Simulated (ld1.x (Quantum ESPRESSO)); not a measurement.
**Pseudopotential generation for Pm: PAW, PBE**

Do these settings give a usable potential? It is generated, then checked for transferability, scattering, ghosts and hardness.

Method: ld1.x (Quantum ESPRESSO) 7.5, PBE, scalar-relativistic.

### 1 The design

The settings as typed:

```
element                 : promethium (Pm, Z = 61)
type                    : PAW
frozen core             : [Kr]
valence charge          : 25
reference configuration : 4d10 4f5 5s2 5p6 5d0 6s1 6p1
partial waves           : 5s (bound): rcut 1.85, rcutus 2.25 bohr; 6s (bound): rcut 1.85, rcutus 2.25 bohr; 5p (bound): rcut 2.20, rcutus 2.50 bohr; 6p (bound): rcut 2.20, rcutus 2.50 bohr; 4d (bound): rcut 1.00, rcutus 1.15 bohr; 5d (bound, empty): rcut 1.00, rcutus 1.15 bohr; 4f (bound): rcut 0.95, rcutus 1.35 bohr; 4f channel at 0.15 Ry: rcut 0.95, rcutus 1.35 bohr
local potential         : all-electron potential smoothed inside 0.90 bohr (lloc = -1)
core correction         : Bessel-smoothed model core inside 1.00 bohr
augmentation charge     : PSQ, inside the norm-conserving radii
```

An earlier all-electron run gives the scale for the radii.

All-electron outer shells of the reference configuration (PBE, scalar-relativistic, ld1.x):

```tsv
shell	level (eV)	outermost node (bohr)	outermost maximum (bohr)
4s	-318.61	0.31	0.55
4p	-237.91	0.31	0.58
4d	-123.98	0.29	0.60
5s	-43.15	0.70	1.29
5p	-23.93	0.75	1.46
6s	-4.23	1.73	3.68
4f	-3.38	–	0.64
5d	-2.74	0.86	2.15
6p	-1.78	2.08	4.96
```

### 2 The generation run

The input, Pm.in:

```
 &input
   title='Pm', zed=61., rel=1, dft='PBE', iswitch=3,
   config='[Xe] 4f5 5d0 6s1 6p1',
   nld=4, rlderiv=2.70, eminld=-11.0, emaxld=5.0, deld=0.04
 /
 &inputp
   pseudotype=3, lpaw=.true., tm=.true., lloc=-1, rcloc=0.90,
   nlcc=.true., new_core_ps=.true., rcore=1.00,
   which_augfun='PSQ', rmatch_augfun_nc=.true.,
   file_pseudopw='Pm.UPF', file_wfcaegen='ae.wfc', file_wfcncgen='nc.wfc', file_beta='beta', file_chi='chi', file_wfcusgen='us.wfc'
 /
8
5S  1  0   2.00   0.00  1.85  2.25  0.0
6S  2  0   1.00   0.00  1.85  2.25  0.0
5P  2  1   6.00   0.00  2.20  2.50  0.0
6P  3  1   1.00   0.00  2.20  2.50  0.0
4D  3  2  10.00   0.00  1.00  1.15  0.0
5D  4  2   0.00   0.00  1.00  1.15  0.0
4F  4  3   5.00   0.00  0.95  1.35  0.0
4F  4  3   0.00   0.15  0.95  1.35  0.0
 &test
   configts(1)='4d10 4f5 5s2 5p6 5d0 6s1 6p1'
 /
```

Run with:

```console
$ ld1.x < Pm.in > Pm.out
```

The output, Pm.out (without the banner and most projector matrices):

```text
     Program LD1 v.7.5
     --------------------------- All-electron run ----------------------------

     Pm
     scalar relativistic calculation

     atomic number is 61.00
     dft =PBE   lsd =0 sic =0 latt =0  beta=0.20 tr2=1.0E-14
     Exchange-correlation= PBE
                           (   1   4   3   4   0   0   0)
     mesh =1259 r(mesh) = 100.89962 a.u. xmin = -7.00 dx = 0.01250
     1 Ry =  13.60569312 eV, c = 137.03599908

     n l     nl                  e(Ry)          e(Ha)          e(eV)
     1 0     1S 1( 2.00)     -3309.3314     -1654.6657    -45025.7478
     2 0     2S 1( 2.00)      -538.1276      -269.0638     -7321.5994
     2 1     2P 1( 6.00)      -480.5453      -240.2726     -6538.1513
     3 0     3S 1( 2.00)      -117.4165       -58.7082     -1597.5326
     3 1     3P 1( 6.00)       -99.3386       -49.6693     -1351.5707
     4 0     4S 1( 2.00)       -23.4172       -11.7086      -318.6072
     4 1     4P 1( 6.00)       -17.4863        -8.7432      -237.9133
     3 2     3D 1(10.00)       -74.5732       -37.2866     -1014.6202
     5 0     5S 1( 2.00)        -3.1714        -1.5857       -43.1488
     5 1     5P 1( 6.00)        -1.7591        -0.8796       -23.9338
     4 2     4D 1(10.00)        -9.1123        -4.5561      -123.9790
     4 3     4F 1( 5.00)        -0.2484        -0.1242        -3.3802
     5 2     5D 1( 0.00)        -0.2016        -0.1008        -2.7427
     6 0     6S 1( 1.00)        -0.3108        -0.1554        -4.2284
     6 1     6P 1( 1.00)        -0.1310        -0.0655        -1.7822

     final scf error:  5.8E-15 reached in  34 iterations

     Etot =  -20040.964074 Ry,  -10020.482037 Ha, -272671.207083 eV

     Ekin =   21377.124811 Ry,   10688.562405 Ha,  290850.600029 eV
     Encl =  -48725.797763 Ry,  -24362.898882 Ha, -662948.251538 eV
     Eh   =    7764.895332 Ry,    3882.447666 Ha,  105646.783020 eV
     Exc  =    -457.186454 Ry,    -228.593227 Ha,   -6220.338595 eV

     normalization and overlap integrals

     s(1S/1S) =  1.000000  <r> =   0.0232  <r2> =    0.0007  r(max) =   0.0148
     s(2S/2S) =  1.000000  <r> =   0.0990  <r2> =    0.0116  r(max) =   0.0843
     s(2P/2P) =  1.000000  <r> =   0.0871  <r2> =    0.0093  r(max) =   0.0673
     s(3S/3S) =  1.000000  <r> =   0.2605  <r2> =    0.0775  r(max) =   0.2379
     s(3P/3P) =  1.000000  <r> =   0.2588  <r2> =    0.0776  r(max) =   0.2350
     s(4S/4S) =  1.000000  <r> =   0.5929  <r2> =    0.3966  r(max) =   0.5497
     s(4P/4P) =  1.000000  <r> =   0.6278  <r2> =    0.4482  r(max) =   0.5779
     s(3D/3D) =  1.000000  <r> =   0.2362  <r2> =    0.0657  r(max) =   0.1924
     s(5S/5S) =  1.000000  <r> =   1.4401  <r2> =    2.3333  r(max) =   1.2861
     s(5P/5P) =  1.000000  <r> =   1.6900  <r2> =    3.2463  r(max) =   1.4574
     s(4D/4D) =  1.000000  <r> =   0.6883  <r2> =    0.5499  r(max) =   0.6000
     s(4F/4F) =  1.000000  <r> =   1.0593  <r2> =    1.5781  r(max) =   0.6387
     s(5D/5D) =  1.000000  <r> =   3.1279  <r2> =   12.1030  r(max) =   2.1471
     s(6S/6S) =  1.000000  <r> =   4.2927  <r2> =   20.8940  r(max) =   3.6753
     s(6P/6P) =  1.000000  <r> =   5.8377  <r2> =   38.8658  r(max) =   4.9611

     ------------------------ End of All-electron run ------------------------

     --------------------- Generating PAW atomic setup --------------------

      Generating local potential from pseudized AE potential:
      Matching radius rcloc =   0.9000

      Local pseudo, rcloc= 0.895 Estimated cut-off energy=    30.83 Ry

      Computing core charge for nlcc:

       r > 1.00 : true rho core
      Core charge pseudized with two Bessel functions
      Integrated core pseudo-charge :   9.82
      Wfc-us  5S rcutus= 2.257  Estimated cut-off energy=    10.77 Ry
      Wfc-us  6S rcutus= 2.257  Estimated cut-off energy=    21.55 Ry
      Wfc-us  5P rcutus= 2.495  Estimated cut-off energy=    13.56 Ry
      Wfc-us  6P rcutus= 2.495  Estimated cut-off energy=    24.48 Ry
      Wfc-us  4D rcutus= 1.149  Estimated cut-off energy=    92.71 Ry
      Wfc-us  5D rcutus= 1.149  Estimated cut-off energy=   163.28 Ry
      Wfc-us  4F rcutus= 1.335  Estimated cut-off energy=    88.29 Ry
      Wfc-us  4F rcutus= 1.335  Estimated cut-off energy=    91.52 Ry

     Required augmentation: PSQ   radius:    2.500000

     Q pseudized with Bessel functions
     Expected ecutrho=     608.7896 due to l1=  3   l2=  3

     Estimated PAW energy = -973.608425 Ryd

     The PAW screened D coefficients
    20.69253     9.81759     0.00000     0.00000     0.00000     0.00000
     0.00000     0.00000
     9.81759     4.63540     0.00000     0.00000     0.00000     0.00000
     0.00000     0.00000
     0.00000     0.00000     2.79985     1.55472     0.00000     0.00000
     0.00000     0.00000
     0.00000     0.00000     1.55472     0.72086     0.00000     0.00000
     0.00000     0.00000
     0.00000     0.00000     0.00000     0.00000    -4.93381     1.12041
     0.00000     0.00000
     0.00000     0.00000     0.00000     0.00000     1.12041    -0.05496
     0.00000     0.00000
     0.00000     0.00000     0.00000     0.00000     0.00000     0.00000
    -1.30240    -0.71500
     0.00000     0.00000     0.00000     0.00000     0.00000     0.00000
    -0.71500    -0.38817

     The PAW descreened D coefficients (US)
     1.92454  -116.82431     0.00000     0.00000     0.00000     0.00000
     0.00000     0.00000
  -116.82431    -1.00335     0.00000     0.00000     0.00000     0.00000
     0.00000     0.00000
     0.00000     0.00000     2.23605    -0.03021     0.00000     0.00000
     0.00000     0.00000
     0.00000     0.00000    -0.03021    -0.80049     0.00000     0.00000
     0.00000     0.00000
     0.00000     0.00000     0.00000     0.00000    14.14371    -0.00982
     0.00000     0.00000
     0.00000     0.00000     0.00000     0.00000    -0.00982    -6.44338
     0.00000     0.00000
     0.00000     0.00000     0.00000     0.00000     0.00000     0.00000
    14.63220     8.92535
     0.00000     0.00000     0.00000     0.00000     0.00000     0.00000
     8.92535     5.44196

     ------------------- End of pseudopotential generation -------------------

     [... the all-electron block is printed once more ...]


     Computing logarithmic derivative in   2.70579
     Computing logarithmic derivative in   2.70579
     Computing the partial wave expansion
     R is outside the sphere for l=    0 j= 0.00
     R is outside the sphere for l=    0 j= 0.00
     R is outside the sphere for l=    1 j= 0.00
     R is outside the sphere for l=    1 j= 0.00
     R is outside the sphere for l=    2 j= 0.00
     R is outside the sphere for l=    2 j= 0.00
     R is outside the sphere for l=    3 j= 0.00
     R is outside the sphere for l=    3 j= 0.00

     ---------------------- Testing the pseudopotential ----------------------

     Pm
     scalar relativistic calculation

     atomic number is 61.00   valence charge is 25.00
     dft = SLA  PW   PBX  PBC   lsd =0 sic =0 latt =0  beta=0.20 tr2=1.0E-14
     mesh =1259 r(mesh) = 100.89962 xmin = -7.00 dx = 0.01250

     n l     nl             e AE (Ry)        e PS (Ry)    De AE-PS (Ry)
     3 2     4D   1(10.00)       -9.11229       -9.11217       -0.00011
     4 3     4F   1( 5.00)       -0.24844       -0.24838       -0.00005
     1 0     5S   1( 2.00)       -3.17138       -3.17142        0.00004
     2 1     5P   1( 6.00)       -1.75910       -1.75915        0.00005
     4 2     5D   1( 0.00)       -0.20158       -0.20158       -0.00001
     2 0     6S   1( 1.00)       -0.31078       -0.31080        0.00001
     3 1     6P   1( 1.00)       -0.13099       -0.13099        0.00001

     eps = 6.7E-16  iter = 20

     Etot =  -20040.964074 Ry,  -10020.482037 Ha, -272671.207083 eV
     Etotps =  -973.608433 Ry,    -486.804217 Ha,  -13246.617565 eV

     Ekin =     860.347416 Ry,     430.173708 Ha,   11705.622915 eV
     Encl =   -1857.141119 Ry,    -928.570559 Ha,  -25267.692148 eV
     Ehrt =     480.372211 Ry,     240.186105 Ha,    6535.796886 eV
     Ecxc =    -457.186941 Ry,    -228.593470 Ha,   -6220.345218 eV
     (Ecc =     -25.186896 Ry,     -12.593448 Ha,    -342.685175 eV)

     ---------------------- End of pseudopotential test ----------------------
```

It took 2 s on 1 thread of Neoverse-V1, shared host. This counts the later configuration tests of the new file too.

Partial waves on a coarse radial grid (AE all-electron, PS pseudo):

```csv
r (bohr),6s AE,6s PS,4f AE,4f PS
0.125,-0.0288,-0.1265,0.0996,0.0014
0.250,-0.0640,-0.2438,0.4394,0.0203
0.375,0.1115,-0.3436,0.7536,0.0880
0.500,0.1506,-0.4194,0.9290,0.2236
0.625,0.0605,-0.4672,0.9812,0.4107
0.750,-0.0669,-0.4854,0.9581,0.5990
0.875,-0.1728,-0.4753,0.8982,0.7308
1.000,-0.2357,-0.4400,0.8241,0.7748
1.125,-0.2548,-0.3844,0.7480,0.7426
1.250,-0.2377,-0.3142,0.6751,0.6753
1.375,-0.1942,-0.2350,0.6075,0.6075
1.500,-0.1334,-0.1521,0.5458,0.5458
1.625,-0.0629,-0.0692,0.4902,0.4902
1.750,0.0114,0.0107,0.4403,0.4403
1.875,0.0852,0.0862,0.3957,0.3957
2.000,0.1557,0.1564,0.3561,0.3561
2.125,0.2211,0.2212,0.3207,0.3207
2.250,0.2802,0.2802,0.2894,0.2894
2.375,0.3327,0.3327,0.2615,0.2615
2.500,0.3784,0.3784,0.2367,0.2367
2.625,0.4175,0.4175,0.2147,0.2147
2.750,0.4503,0.4503,0.1950,0.1950
2.875,0.4773,0.4773,0.1775,0.1775
3.000,0.4989,0.4989,0.1619,0.1619
3.125,0.5157,0.5157,0.1479,0.1479
3.250,0.5282,0.5282,0.1353,0.1353
```

### 3 Transferability test

The input, Pm.test.in:

```
 &input
   title='Pm', zed=61., rel=1, dft='PBE', iswitch=2,
   config='[Xe] 4f5 5d0 6s1 6p1'
 /
 &test
   file_pseudo='Pm.UPF', nconf=8,
   configts(1)='4d10 4f5 5s2 5p6 5d0 6s1 6p1',
   configts(2)='4d10 4f5 5s2 5p6 5d0 6s2 6p0',
   configts(3)='4d10 4f5 5s2 5p6 5d0 6s1 6p0',
   configts(4)='4d10 4f5 5s2 5p6 5d0 6s0 6p0',
   configts(5)='4d10 4f5 5s2 5p6 5d1 6s1 6p0',
   configts(6)='4d10 4f5 5s2 5p6 5d1 6s0 6p0',
   configts(7)='4d10 4f5 5s2 5p6 5d0 6s1.5 6p0',
   configts(8)='4d10 4f5 5s2 5p6 5d0 6s0 6p1'
 /
```

Run with:

```console
$ ld1.x < Pm.test.in > Pm.test.out
```

Pm.test.out, the pseudopotential blocks, cut to the lines that bear on the results:

```text
     ---------------------- Testing the pseudopotential ----------------------

     Pm
     scalar relativistic calculation

     atomic number is 61.00   valence charge is 25.00
     dft =SLA  PW   PBX  PBC   lsd =0 sic =0 latt =0  beta=0.20 tr2=1.0E-14
     mesh =1259 r(mesh) = 100.89962 xmin = -7.00 dx = 0.01250

     n l     nl             e AE (Ry)        e PS (Ry)    De AE-PS (Ry)
     3 2     4D   1(10.00)       -9.11229       -9.11217       -0.00011
     4 3     4F   1( 5.00)       -0.24844       -0.24838       -0.00005
     1 0     5S   1( 2.00)       -3.17138       -3.17142        0.00004
     2 1     5P   1( 6.00)       -1.75910       -1.75915        0.00005
     4 2     5D   1( 0.00)       -0.20158       -0.20158       -0.00001
     2 0     6S   1( 1.00)       -0.31078       -0.31080        0.00001
     3 1     6P   1( 1.00)       -0.13099       -0.13099        0.00001

     eps = 7.0E-16  iter = 20

     Etot =  -20040.964074 Ry,  -10020.482037 Ha, -272671.207083 eV
     Etotps =  -973.608433 Ry,    -486.804217 Ha,  -13246.617565 eV

     Ekin =     860.347416 Ry,     430.173708 Ha,   11705.622915 eV
     Encl =   -1857.141119 Ry,    -928.570559 Ha,  -25267.692147 eV
     Ehrt =     480.372211 Ry,     240.186105 Ha,    6535.796886 eV
     Ecxc =    -457.186941 Ry,    -228.593470 Ha,   -6220.345218 eV
     (Ecc =     -25.186896 Ry,     -12.593448 Ha,    -342.685175 eV)

     ---------------------- End of pseudopotential test ----------------------

     ---------------------- Testing the pseudopotential ----------------------

     Pm
     [...]
     n l     nl             e AE (Ry)        e PS (Ry)    De AE-PS (Ry)
     3 2     4D   1(10.00)       -9.02252       -9.02088       -0.00163
     4 3     4F   1( 5.00)       -0.15819       -0.15722       -0.00097
     1 0     5S   1( 2.00)       -3.07751       -3.07754        0.00003
     2 1     5P   1( 6.00)       -1.66629       -1.66647        0.00019
     4 2     5D   1( 0.00)       -0.13249       -0.13264        0.00015
     2 0     6S   1( 2.00)       -0.26032       -0.26039        0.00007
     3 1     6P   1( 0.00)       -0.08965       -0.08967        0.00002

     eps = 2.0E-15  iter = 34

     Etot =  -20041.139296 Ry,  -10020.569648 Ha, -272673.591103 eV
     Etotps =  -973.783758 Ry,    -486.891879 Ha,  -13249.002974 eV
     dEtot_ae =      -0.175222 Ry
     dEtot_ps =      -0.175324 Ry,   Delta E=       0.000102 Ry

     [...]
     ---------------------- End of pseudopotential test ----------------------
```

6 tests gave no usable energy difference (4d10 4f5 5s2 5p6 5d0 6s1 6p0; 4d10 4f5 5s2 5p6 5d0 6s0 6p0; 4d10 4f5 5s2 5p6 5d1 6s1 6p0; 4d10 4f5 5s2 5p6 5d1 6s0 6p0; others); the test run stopped with "negative rho".

The tests as a table, with energies relative to 4d10 4f5 5s2 5p6 5d0 6s1 6p1.

```tsv
valence configuration	charge	ΔE all-electron (eV)	error AE − PS (meV)
4d10 4f5 5s2 5p6 5d0 6s2 6p0	0	-2.384	+1.4
```

### 4 Scattering by logarithmic derivatives

Taken from the files of the generation run. The phase is arctan(r·u′/u) with u = r·R, unwrapped, with energies in Ry. A pole is an energy at which the radial function vanishes at the test radius. The pseudo phase is shifted by a multiple of π to meet the all-electron one at the reference energy. Levels narrower than the energy grid can be missing from the poles. Left out: s, p, d, where the overlap operator is not positive , so their phases aren't trusted. The last column is the largest difference on the grid between −1 and +1 Ry.

| channel | radius (bohr) | reference (Ry) | poles AE | poles PS | window around the reference with phases within 0.05 rad (Ry) | largest difference near zero (rad) |
| --- | --- | --- | --- | --- | --- | --- |
| f | 2.71 | -0.25 | -0.17, 4.13 | -0.17, 4.12 | the whole range | 0.000 |

Phases (rad) along the scan:

```csv
E (Ry),f AE,f PS
-11.00,1.462,1.462
-10.52,1.460,1.460
-10.04,1.457,1.457
-9.56,1.455,1.455
-9.08,1.452,1.452
-8.60,1.449,1.449
-8.12,1.446,1.446
-7.64,1.442,1.442
-7.16,1.438,1.438
-6.68,1.434,1.434
-6.20,1.429,1.429
-5.72,1.423,1.423
-5.24,1.418,1.418
-4.76,1.411,1.411
-4.28,1.403,1.403
-3.80,1.394,1.394
-3.32,1.383,1.383
-2.84,1.371,1.371
-2.36,1.355,1.355
-1.88,1.334,1.334
-1.40,1.304,1.304
-0.92,1.251,1.251
-0.44,1.016,1.016
0.04,-1.792,-1.792
0.52,-1.949,-1.949
1.00,-2.136,-2.137
1.48,-2.590,-2.592
1.96,-3.647,-3.650
2.44,-4.278,-4.280
2.92,-4.504,-4.505
3.40,-4.614,-4.615
3.88,-4.684,-4.685
4.36,-4.737,-4.738
4.84,-4.785,-4.786
```

### 5 Plane-wave convergence, by spherical Bessel functions

This step uses the generator's waves and projectors in a separate script. Basis: spherical Bessel functions vanishing at 20 bohr, q² up to the cutoff; potential fixed at the reference.

No cutoffs are read. The overlap operator is not positive in s, p, d (lowest eigenvalue -24.506), so the test is not defined there. The ghost test is not conclusive.

### 6 What came out

| quantity | value |
| --- | --- |
| cutoffs | not determined |
| bound ghosts | not determined |
| largest test error (AE − PS) | +1.4 meV, for 4d10 4f5 5s2 5p6 5d0 6s2 6p0 (6 tests unsolved) |
| largest phase difference near zero energy, channels read | 0.000 rad |
| lowest eigenvalue of the overlap (Bessel basis) | -24.506 (d) |
| density cutoff estimated by the generator | 609 Ry |

**Reading.** The overlap operator is not positive definite in s, p, d, so a plane-wave run would break down once the basis is large enough. The worst unpolarised test, 4d10 4f5 5s2 5p6 5d0 6s2 6p0, is off by 1.4 meV on 2.4 eV; by total energies transferability rates as very good where solved. The test run broke off, so later configurations gave nothing; the verdict rests on few tests. No cutoffs are read. Ghosts could not be judged. Near zero energy the phases of the channels with partial waves that could be evaluated agree within 0.001 rad.
